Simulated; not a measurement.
# Al4O: the cost of one run

Program: an electronic-structure code. Level of theory: DFT LDA, scalar-relativistic, plane waves, PAW. These are calculated values, not measurements.

2 further runs of the same task are left out: 2 set aside as unsound or not needed. Runs told in other sessions of the task aren't counted.

### Step 1. The starting structure

It takes space group Pm (No. 6, monoclinic). The conventional cell has a = 3.984 Å, b = 2.817 Å, c = 21.172 Å, α = 90.00°, β = 90.00°, γ = 90.00°. Al (site symmetry m) has 7 Al at 2.82 to 2.85 Å in its first shell of neighbours. Around Al (site symmetry m) lie 11 Al at 2.76 to 2.84 Å. Al (site symmetry m) is surrounded by 11 Al at 2.77 to 2.85 Å. Al (site symmetry m) is surrounded by 1 O at 1.59 Å. Around O (site symmetry m) lie 1 Al at 1.59 Å.

Coordinates:

```
CELL_PARAMETERS angstrom
2.81719 0.00000 0.00000
0.00000 3.98410 0.00000
0.00000 0.00000 21.17231
ATOMIC_POSITIONS crystal
Al 0.50000 0.50000 0.18893
Al 0.00000 0.00000 0.25546
Al 0.50000 0.50000 0.32372
Al 0.00000 0.00000 0.38599
O 0.00000 0.16667 0.45448
```

This is the geometry of the first run shown, built on a cell relaxed beforehand with the same method.

### Step 2. What is varied

Atoms count from 1 in the order of the input.

O is moved along a line over the surface and along the normal, above a rigid substrate.

- position of O5 along the second surface vector, from above Al4: 6 values from 0.00 to 3.32 Å, periodic
- height of O5 above the plane of Al4: 8 values from −0.30 to 3.63 Å

Nothing else is relaxed. Points are written as (first, second).

### Step 3. Grid point (0.66 Å, 1.45 Å)

The cell repeats along c, and a dipole correction in the vacuum removes the field between the copies.

input.yaml

```yaml
crystal:
  lattice:
    - [2.817186551, 0.0, 0.0]
    - [0.0, 3.9841034282, 0.0]
    - [0.0, 0.0, 21.1723116114]
  atoms:
    - { symbol: Al, position: [0.5, 0.5, 0.1889259932] }
    - { symbol: Al, position: [0.0, 0.0, 0.2554559642] }
    - { symbol: Al, position: [0.5, 0.5, 0.3237193632] }
    - { symbol: Al, position: [0.0, 0.0, 0.385990522] }
    - { symbol: O, position: [0.0, 0.1666666667, 0.4544761946], spin: 2.0 }
basis:
  ecutwfc: 420
kpoints:
  mp_grid: { grid: [9, 7, 1] }
hamiltonian:
  xc: lda
  pseudopotentials: { kind: paw, paw: { folder: soft_1 } }
scf:
  occupations: { method: gaussian, width: 0.1 }
output:
  forces: true
  eigenvalues: true
  populations: true
magnetization:
  spin_polarized: true
efield:
  axis: 3
  dipole_correction: true
  ramp_width: 0.04
```

The run is started by

```console
> dft run input.yaml --threads 1 --pin off --max-ram 3072MiB --backend cpu --events-out ev --progress --plain --runs-dir out
```

What time and memory should one allow on 1 thread of Arm Neoverse N1, shared host?

About 43 s, with a peak of 0.42 GiB.
